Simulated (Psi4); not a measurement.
**InF (SMILES [F][In]), step by step**

Wanted: a geometry optimisation (B3LYP-D3(BJ)/def2-TZVP), then the harmonic vibrations of InF. 

Program for the calculation: Psi4 1.11.

### 1 Starting point

InF has 2 atoms, charge 0, and is taken as a singlet. SMILES: `[F][In]`. The shape is that of a PBE0-D4/def2-TZVP optimisation. The run starts from this shape.

Bond lengths: F1–In2 1.994 Å.

### 2 A structure relaxation at B3LYP-D3(BJ)/def2-TZVP (density fitting, core potential) (run 1)

File calc.in:

```
memory 1.6 GB

molecule system {
  0 1
  F      0.000000     0.000000     0.015910
  In     0.000000     0.000000     2.009580
  units angstrom
}

set globals {
  basis        def2-TZVP
  geom_maxiter 60
}

e, wfn = optimize('b3lyp-d3bj', return_wfn=True)
print_variables()
```

Command:

```sh
psi4 calc.in calc.out -n 1
```

calc.out:

```text
Psi4 1.11 release

gradient() will perform analytic gradient computation.

   => Loading Basis Set <=

    Name: DEF2-TZVP
    Role: ORBITAL
    Keyword: BASIS

    !!!  WARNING: ECP capability is in beta. Please check occupations closely.  !!!

   => B3LYP-D3(BJ): Empirical Dispersion <=

        s6 =       1.000000
        s8 =       1.988900
        a1 =       0.398100
        a2 =       4.421100

         ---------------------------------------------------------
                                   SCF
                              RKS Reference
                        1 Threads,   1525 MiB Core
         ---------------------------------------------------------

  ==> Geometry <==

    Molecular point group: c2v
    Full point group: C_inf_v

    Geometry (in Angstrom), charge = 0, multiplicity = 1:

       Center              X                  Y                   Z               Mass
    ------------   -----------------  -----------------  -----------------  -----------------
         F            0.000000000000     0.000000000000    -1.710802927945    18.998403162730
         IN           0.000000000000     0.000000000000     0.282867072055   114.903878776000

  Running in c2v symmetry.

  Rotational constants: A = ************  B =      0.26015  C =      0.26015 [cm^-1]
  Rotational constants: A = ************  B =   7799.14224  C =   7799.14224 [MHz]
  Nuclear repulsion =   50.166021867525714

  Charge       = 0
  Multiplicity = 1
  Electrons    = 30
  Nalpha       = 15
  Nbeta        = 15

  ==> Algorithm <==

  SCF Algorithm Type is DF.
  DIIS enabled.
  MOM disabled.
  Fractional occupation disabled.
  Guess Type is SAD.
  Energy threshold   = 1.00e-08
  Density threshold  = 1.00e-08
  Integral threshold = 1.00e-12

  ==> Primary Basis <==

  Basis Set: DEF2-TZVP
    Blend: DEF2-TZVP
    Number of shells: 27
    Number of basis functions: 81
    Number of Cartesian functions: 95
    Spherical Harmonics?: true
    Max angular momentum: 3

  Core potential: DEF2-TZVP
    Number of shells: 4
    Number of ECP primitives: 18
    Number of ECP core electrons: 28
    Max angular momentum: 3

  ==> DFT Potential <==

   => LibXC <=

    Version 7.1.2

   => Composite Functional: B3LYP-D3BJ2B <=

    B3LYP-d3bj2b Hyb-GGA Exchange-Correlation Functional

    Deriv               =              1
    GGA                 =           TRUE
    Meta                =          FALSE

    Exchange Hybrid     =           TRUE
    MP2 Hybrid          =          FALSE

   => Exchange Functionals <=

    0.0800   Slater exchange
    0.7200         Becke 88

   => Exact (HF) Exchange <=

    0.2000               HF

   => Correlation Functionals <=

    0.1900   Vosko, Wilk & Nusair (VWN5_RPA)
    0.8100   Lee, Yang & Parr

   => LibXC Density Thresholds  <==

    XC_HYB_GGA_XC_B3LYP:  1.00E-15

   => Molecular Quadrature <=

    Radial Scheme          =       TREUTLER
    Pruning Scheme         =           NONE
    Nuclear Scheme         =       TREUTLER

    Blocking Scheme        =         OCTREE
    BS radius alpha        =              1
    Pruning alpha          =              1
    Radial Points          =             75
    Spherical Points       =            302
    Total Points           =          43519
    Total Blocks           =            413
    Max Points             =            254
    Max Functions          =             80
    Weights Tolerance      =       1.00E-15

   => Loading Basis Set <=

    Name: (DEF2-TZVP AUX)
    Role: JKFIT
    Keyword: DF_BASIS_SCF

  ==> Integral Setup <==

  DFHelper Memory: AOs need 0.017 GiB; user supplied 1.032 GiB.
  SCF_SUBTYPE=INCORE selected. In-core MEM_DF algorithm will be used.
  Using in-core AOs.

  ==> MemDFJK: Density-Fitted J/K Matrices <==

    J tasked:                   Yes
    K tasked:                   Yes
    wK tasked:                   No
    Memory [MiB]:              1056
    Algorithm:                 Core
    Schwarz Cutoff:           1E-12
    Mask sparsity (%):       0.9450
    Fitting Condition:        1E-10

   => Auxiliary Basis Set <=

  Basis Set: (DEF2-TZVP AUX)
    Blend: DEF2-UNIVERSAL-JKFIT
    Number of shells: 71
    Number of basis functions: 295
    Number of Cartesian functions: 402
    Spherical Harmonics?: true
    Max angular momentum: 5

  Cached 100.0% of DFT collocation blocks in 0.086 [GiB].

  Minimum eigenvalue in the overlap matrix is 2.8737479437E-03.
  Reciprocal condition number of the overlap matrix is 7.3238571360E-04.
    Using symmetric orthogonalization.

  ==> Pre-Iterations <==

  SCF Guess: Superposition of Atomic Densities via on-the-fly atomic UHF (no occupation information).

   -------------------------
    Irrep   Nso     Nmo
   -------------------------
     A1        35      35
     A2         8       8
     B1        19      19
     B2        19      19
   -------------------------
    Total      81      81
   -------------------------

  ==> Iterations <==

                           Total Energy        Delta E     RMS |[F,P]|

   @DF-RKS iter SAD:  -289.00107139334057   -2.89001e+02   0.00000e+00
[... 1 line left out ...]
   @DF-RKS iter   2:  -287.91050706399750    2.04448e+00   5.39501e-02 DIIS/ADIIS
[... 1 line left out ...]
   @DF-RKS iter   4:  -290.15743461763230   -4.03935e-02   2.24596e-03 DIIS/ADIIS
[... 1 line left out ...]
   @DF-RKS iter   6:  -290.16042059037699   -2.01282e-04   1.04343e-04 DIIS/ADIIS
[... 1 line left out ...]
   @DF-RKS iter   8:  -290.16042727046437   -1.07327e-07   1.54232e-06 DIIS
[... 1 line left out ...]
   @DF-RKS iter  10:  -290.16042727186328   -4.53042e-11   5.39420e-08 DIIS
[... 1 line left out ...]
  Energy and wave function converged.
[... 31 lines left out ...]
  @DF-RKS Final Energy:  -290.16042727186613
[... 4 lines left out ...]
    One-Electron Energy =                -575.6430627315210131
[... 1 line left out ...]
    DFT Exchange-Correlation Energy =     -22.1184193603972901
[... 1 line left out ...]
    VV10 Nonlocal Energy =                  0.0000000000000000
[... 15 lines left out ...]
 Dipole X            :          0.0000000            0.0000000            0.0000000
[... 1 line left out ...]
 Dipole Z            :         19.1510871          -17.8711737            1.2799134
[... 110 lines left out ...]
	                                 ==> Convergence Check <==
[... 6 lines left out ...]
	   Step    Total Energy     Delta E     Max Force     RMS Force      Max Disp      RMS Disp   ~
[... 73 lines left out ...]
    Weights Tolerance      =       1.00E-15
[... 55 lines left out ...]
                           Total Energy        Delta E     RMS |[F,P]|
[... 2 lines left out ...]
   @DF-RKS iter   1:  -290.16048955749125   -3.36955e-03   1.69548e-04 DIIS/ADIIS
[... 1 line left out ...]
   @DF-RKS iter   3:  -290.16051519913213   -8.52567e-05   3.98016e-05 DIIS
[... 1 line left out ...]
   @DF-RKS iter   5:  -290.16051624056337   -9.24371e-08   9.29866e-07 DIIS
[... 1 line left out ...]
   @DF-RKS iter   7:  -290.16051624118597   -4.54179e-11   3.13104e-08 DIIS
[... 1 line left out ...]
  Energy and wave function converged.
[... 12 lines left out ...]
  @DF-RKS Final Energy:  -290.16051624118751
[... 4 lines left out ...]
    One-Electron Energy =                -574.6945764845552276
[... 1 line left out ...]
    DFT Exchange-Correlation Energy =     -22.1153072542326470
[... 1 line left out ...]
    VV10 Nonlocal Energy =                  0.0000000000000000
[... 15 lines left out ...]
 Dipole X            :          0.0000000            0.0000000            0.0000000
[... 1 line left out ...]
 Dipole Z            :         19.3733845          -18.0433719            1.3300126
[... 73 lines left out ...]
	                                 ==> Convergence Check <==
[... 6 lines left out ...]
	   Step    Total Energy     Delta E     Max Force     RMS Force      Max Disp      RMS Disp
[... 65 lines left out ...]
                           Total Energy        Delta E     RMS |[F,P]|
[... 2 lines left out ...]
   @DF-RKS iter   1:  -290.16051707469882    3.37372e-04   1.65703e-05 DIIS
[... 1 line left out ...]
   @DF-RKS iter   3:  -290.16051731908016   -8.03578e-07   3.86080e-06 DIIS
[... 1 line left out ...]
   @DF-RKS iter   5:  -290.16051732895107   -8.87212e-10   8.77563e-08 DIIS
[... 1 line left out ...]
   @DF-RKS iter   7:  -290.16051732895636   -3.41061e-13   2.83959e-09 DIIS
[... 26 lines left out ...]
    Final Occupation by Irrep:
[... 9 lines left out ...]
    Nuclear Repulsion Energy =             49.7336981152670674
[... 1 line left out ...]
    Two-Electron Energy =                 257.0090886893492552
[... 1 line left out ...]
    Empirical Dispersion Energy =          -0.0010744517125547
[... 1 line left out ...]
    Total Energy =                       -290.1605173289563595
[... 13 lines left out ...]
 L = 1.  Multiply by 2.5417464519 to convert [e a0] to [Debye]
 Dipole X            :          0.0000000            0.0000000            0.0000000
 Dipole Y            :          0.0000000            0.0000000            0.0000000
 Dipole Z            :         19.3516419          -18.0265237            1.3251182
 Magnitude           :                                                    1.3251182

 ------------------------------------------------------------------------------------

	total time  =          3 seconds =       0.05 minutes

         ------------------------------------------------------------
                                   SCF GRAD
         ------------------------------------------------------------

  ==> Geometry <==

    Molecular point group: c2v
    Full point group: C_inf_v

    Geometry (in Angstrom), charge = 0, multiplicity = 1:

       Center              X                  Y                   Z               Mass
    ------------   -----------------  -----------------  -----------------  -----------------
         F            0.000000000000     0.000000000000    -1.725674549587    18.998403162730
         IN           0.000000000000     0.000000000000     0.285325971324   114.903878776000

  Nuclear repulsion =   49.733698115267067

   => Molecular Quadrature <=

    Radial Scheme          =       TREUTLER
    Pruning Scheme         =           NONE
    Nuclear Scheme         =       TREUTLER

    Blocking Scheme        =         OCTREE
    BS radius alpha        =              1
    Pruning alpha          =              1
    Radial Points          =             75
    Spherical Points       =            302
    Total Points           =          43519
    Total Blocks           =            412
    Max Points             =            256
    Max Functions          =             80
    Weights Tolerance      =       1.00E-15

  -Total Gradient:
     Atom            X                  Y                   Z
    ------   -----------------  -----------------  -----------------
       1        0.000000000000     0.000000000000    -0.000042298441
       2        0.000000000000    -0.000000000000     0.000010075000

	total time  =          2 seconds =       0.03 minutes

    			-----------------------------------------

    			 OPTKING 3.0: for geometry optimizations

    			        with contributions from

    			-----------------------------------------

	                            ===> Fragment 1 <==

	 Z (Atomic Numbers)          Masses                          Geom
	       9.000000            18.998403          0.00000000  0.00000000 -3.26105228
	      49.000000            114.903879         0.00000000  0.00000000  0.53918794

	 - Coordinate -           - BOHR/RAD -       - ANG/DEG -
	 R(1,2)           =         3.800240           2.011001

	        --- Internal Coordinate Step in ANG or DEG, aJ/ANG or AJ/DEG ---
	-------------------------------------------------------------------------------
	           Coordinate      Previous         Force          Change          New
	           ----------      --------        ------          ------        ------
	               R(1,2)       2.01100       -0.00022       -0.00008       2.01092
	-------------------------------------------------------------------------------

	                                 ==> Convergence Check <==

	Measures of convergence in internal coordinates in au.

	Criteria marked as inactive (o), active & met (*), and active & unmet ( ).

	----------------------------------------------------------------------------------------------
	   Step    Total Energy     Delta E     Max Force     RMS Force      Max Disp      RMS Disp
	----------------------------------------------------------------------------------------------
	  Convergence Criteria     1.00e-06 *    3.00e-04 *             o    1.20e-03 *             o
	----------------------------------------------------------------------------------------------
	     3    -290.16051733   -1.09e-06      2.62e-05 *    2.62e-05 o    1.53e-04 *    1.53e-04 o  ~
	----------------------------------------------------------------------------------------------

Next Geometry in Ang
	Fragment 1 (Ang)

	    F   0.0000000000   0.0000000000  -1.7256339792
	   In   0.0000000000   0.0000000000   0.2852854010

    Final optimized geometry and variables:
    Molecular point group: c2v
    Full point group: C_inf_v

    Geometry (in Angstrom), charge = 0, multiplicity = 1:

    F            0.000000000000     0.000000000000    -1.725674549587
    IN           0.000000000000     0.000000000000     0.285325971324

  Variable Map:
  ----------------------------------------------------------------------------
  "B3LYP-D3(BJ) DISPERSION CORRECTION ENERGY" =>      -0.001074451713
  "CURRENT ENERGY"                            =>    -290.160517328956
  "CURRENT REFERENCE ENERGY"                  =>    -290.160517328956
  "DD SOLVATION ENERGY"                       =>       0.000000000000
  "DFT FUNCTIONAL TOTAL ENERGY"               =>    -290.159442877244
  "DFT TOTAL ENERGY"                          =>    -290.160517328956
  "DFT VV10 ENERGY"                           =>       0.000000000000
  "DFT XC ENERGY"                             =>     -22.115605095888
  "DISPERSION CORRECTION ENERGY"              =>      -0.001074451713
  "GRID ELECTRONS ALPHA"                      =>      15.000010844248
  "GRID ELECTRONS BETA"                       =>      15.000010844248
  "GRID ELECTRONS TOTAL"                      =>      30.000021688496
  "NUCLEAR REPULSION ENERGY"                  =>      49.733698115267
  "ONE-ELECTRON ENERGY"                       =>    -574.786624585973
  "OPTIMIZATION ITERATIONS"                   =>       3.000000000000
  "PCM POLARIZATION ENERGY"                   =>       0.000000000000
  "PE ENERGY"                                 =>       0.000000000000
  "SCF ITERATION ENERGY"                      =>    -290.160517328956
  "SCF ITERATIONS"                            =>       7.000000000000
  "SCF TOTAL ENERGY"                          =>    -290.160517328956
  "TWO-ELECTRON ENERGY"                       =>     257.009088689349
  "XC GRID RADIAL POINTS"                     =>      75.000000000000
  "XC GRID SPHERICAL POINTS"                  =>     302.000000000000
  "XC GRID TOTAL POINTS"                      =>   43519.000000000000

  Array Variable Map:
  ----------------------------------------------------------------------------
  "-D GRADIENT"                               =>       0.000000000000 ... 0.000015216861 2 by 3
  "B3LYP-D3(BJ) DISPERSION CORRECTION GRADIENT" =>       0.000000000000 ... 0.000015216861 2 by 3
  "CURRENT DIPOLE"                            =>       0.000000000000 ... 1.325118157721 1 by 3
  "CURRENT GRADIENT"                          =>       0.000000000000 ... 0.000010075000 2 by 3
  "DFT TOTAL GRADIENT"                        =>       0.000000000000 ... 0.000010075000 2 by 3
  "DISPERSION CORRECTION GRADIENT"            =>       0.000000000000 ... 0.000015216861 2 by 3
  "SCF DIPOLE"                                =>       0.000000000000 ... 1.325118157721 1 by 3
  "SCF TOTAL ENERGIES"                        =>    -290.160854446383 ... -290.160517328956 1 by 8
  "SCF TOTAL GRADIENT"                        =>       0.000000000000 ... 0.000010075000 2 by 3

    Psi4 run time: 0:00:16.64

[set-up sections that repeat, and orbital energies of the middle runs, are left out above]
```

Standard output:

```text
Optimizer: Optimization complete!
```

It took 19 s on 1 thread of Intel Xeon Platinum 8259CL at 2.50GHz (Skylake/Cascade Lake), shared host; peak memory 0.37 GiB.

Step by step:

```csv
step,energy from the first frame kept (eV),largest force (eV/Å)
0,0.0000,0.2871
1,-0.0024,0.0319
2,-0.0024,0.0022
```

After the run. Bond lengths: F1–In2 2.011 Å.

### 3 The harmonic vibrations at B3LYP-D3(BJ)/def2-TZVP (density fitting, core potential) (run 2)

File job.inp:

```
memory 1.6 GB

molecule {
  F      0.000000     0.000000     0.001038
  In     0.000000     0.000000     2.012039
}

set t 400.0
set rotational_symmetry_number 1

E, wfn = frequencies("b3lyp-d3bj2b/def2-TZVP", return_wfn=True)
```

Command:

```sh
psi4 -n 1 job.inp job.out
```

job.out, shortened:

```text
[...]
    !!!  WARNING: ECP capability is in beta. Please check occupations closely.  !!!
[...]
  Running in c2v symmetry.
[...]
  Nuclear repulsion =   49.733686267003350
[...]
  Multiplicity = 1
[...]
  Nalpha       = 15
  Nbeta        = 15
[...]
    Number of basis functions: 81
[...]
   @DF-RKS iter   1:  -289.94985376807728   -9.62087e-01   1.71575e-02 DIIS/ADIIS
[...]
  Running in cs symmetry.
[...]
   @DF-RKS iter  12:  -290.16051732871972   -1.53477e-12   8.37410e-10 DIIS
[...]
  @DF-RKS Final Energy:  -290.16051732871972
   => Energetics <=
    Nuclear Repulsion Energy =             49.7336836265742477
    One-Electron Energy =                -574.7865962502241928
    Two-Electron Energy =                 257.0090747975407339
    DFT Exchange-Correlation Energy =     -22.1156050509147555
    Empirical Dispersion Energy =          -0.0010744516957080
    VV10 Nonlocal Energy =                  0.0000000000000000
    Total Energy =                       -290.1605173287197204
[...]
 Multipole Moments:
 ------------------------------------------------------------------------------------
     Multipole            Electronic (a.u.)      Nuclear  (a.u.)        Total (a.u.)
 ------------------------------------------------------------------------------------
 L = 1.  Multiply by 2.5417464519 to convert [e a0] to [Debye]
 Dipole X            :          0.0000000            0.0000000            0.0000000
 Dipole Y            :          0.0063059           -0.0058741            0.0004318
 Dipole Z            :         19.3516477          -18.0265280            1.3251196
 Magnitude           :                                                    1.3251197
[...]
  -Total Gradient:
     Atom            X                  Y                   Z
    ------   -----------------  -----------------  -----------------
       1        0.000000000000    -0.000000013836    -0.000042478893
       2        0.000000000000     0.000000003336     0.000010255629
[...]
  ==> Harmonic Vibrational Analysis <==
[...]
  Freq [cm^-1]                 514.5322
[...]
  IR activ [km/mol]            113.5875
[...]
  Total E_0, Enthalpy at 0 [K]                                                         -290.15934514 [Eh]
[...]
  Total H, Enthalpy at  400.00 [K]                                                     -290.15447459 [Eh]
[...]
  Total G, Gibbs energy at  400.00 [K]                                                 -290.19205431 [Eh]
[...]
```

On the terminal:

```text
Warning: used thermodynamics relations inappropriate for low-frequency modes: ['514.5322']
```

It took 30 s on 1 thread of Intel Xeon Platinum 8259CL at 2.50GHz (Skylake/Cascade Lake), shared host; peak memory 0.37 GiB.

### 4 Summary of results

| quantity | value |
| --- | --- |
| run 1, B3LYP-D3(BJ)/def2-TZVP: total energy at the end | -290.16052 Eh |
| run 1, B3LYP-D3(BJ)/def2-TZVP: dipole moment | 3.37 D |
| run 1, B3LYP-D3(BJ)/def2-TZVP: HOMO energy | -7.45 eV |
| run 1, B3LYP-D3(BJ)/def2-TZVP: LUMO energy | -1.86 eV |
| run 1, B3LYP-D3(BJ)/def2-TZVP: HOMO–LUMO gap | 5.59 eV |
| run 1, B3LYP-D3(BJ)/def2-TZVP: bond length | 2.011 Å |
| run 1, B3LYP-D3(BJ)/def2-TZVP: dispersion energy | -2.82 kJ/mol |
| run 2, B3LYP-D3(BJ)/def2-TZVP: harmonic wavenumber | 515 cm⁻¹ |
| run 2, B3LYP-D3(BJ)/def2-TZVP: zero-point energy | 3.1 kJ/mol |
| run 2, B3LYP-D3(BJ)/def2-TZVP: ideal-gas entropy at 400 K (symmetry number 1 as used) | 59.0 cal/(mol K) |

In words: The optimisation (run 1, B3LYP-D3(BJ)/def2-TZVP) took 3 steps and changed the energy by -0.002 eV. The one mode (run 2, B3LYP-D3(BJ)/def2-TZVP) is real, so the shape is a minimum at this level.
